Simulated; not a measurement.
# Bi2TeO2: the cost of one run

Program: an electronic-structure code. Level of theory: DFT PBE, scalar-relativistic, plane waves, PAW. These are calculated values, not measurements.

2 further runs of the same task are left out: 1 that didn't finish, 1 set aside as unsound or not needed.

## (1) The system as given

Symmetry: P4/mmm, No. 123, tetragonal system. Conventional cell: a = 4.596 Å, b = 4.596 Å, c = 6.024 Å, α = 90.00°, β = 90.00°, γ = 90.00°. Bi (site symmetry 4/mmm) has 4 O at 2.30 Å as nearest neighbours. Bi (site symmetry 4/mmm) is surrounded by 2 Te at 3.01 Å. Te (site symmetry 4/mmm) is surrounded by 4 O at 2.30 Å and 2 Bi at 3.01 Å. O (site symmetry mmm) has 2 Bi at 2.30 Å and 2 Te at 2.30 Å as nearest neighbours.

Structure file:

```cif
data_structure
_symmetry_space_group_name_H-M 'P4/mmm'
_symmetry_Int_Tables_number 123
_cell_length_a 4.5956
_cell_length_b 4.5956
_cell_length_c 6.0240
_cell_angle_alpha 90.000
_cell_angle_beta 90.000
_cell_angle_gamma 90.000
_cell_volume 127.22
loop_
_atom_site_label
_atom_site_type_symbol
_atom_site_symmetry_multiplicity
_atom_site_Wyckoff_symbol
_atom_site_fract_x
_atom_site_fract_y
_atom_site_fract_z
_atom_site_occupancy
Bi1 Bi 1 b 0.00000 0.00000 0.50000 1
Bi2 Bi 1 c 0.50000 0.50000 0.00000 1
Te1 Te 1 d 0.50000 0.50000 0.50000 1
O1 O 2 e 0.50000 0.00000 0.50000 1
```

The cell is invented: random cell by space group and Wyckoff sites (P4/mmm, No. 123). Its size is a rough estimate.

## (2) Probe: one point on a coarse mesh

Input file input.yaml:

```yaml
crystal:
  lattice:
    - [4.59560884, 0.0, 0.0]
    - [0.0, 4.59560884, 0.0]
    - [0.0, 0.0, 6.02401862]
  atoms:
    - { symbol: Bi, position: [0.0, 0.0, 0.5] }
    - { symbol: Bi, position: [0.5, 0.5, 0.0] }
    - { symbol: Te, position: [0.5, 0.5, 0.5] }
    - { symbol: O, position: [0.5, 0.0, 0.5] }
    - { symbol: O, position: [0.0, 0.5, 0.5] }
basis:
  ecutwfc: 420
kpoints:
  mp_grid: { grid: [4, 4, 4] }
hamiltonian:
  xc: pbe
scf:
  occupations: { method: gaussian, width: 0.1 }
  lower_state_search: "off"
output:
  forces: true
  stress: true
  eigenvalues: true
```

The run is started by

```
dft run input.yaml --threads 1 --pin off --max-ram 2560MiB --backend cpu --events-out ev --progress --plain --runs-dir out
```

Q: Estimate wall time and peak memory on 1 thread of Intel Xeon Platinum 8375C at 2.90GHz (Ice Lake), shared host.

About 3.6 s, with a peak of 0.46 GiB.
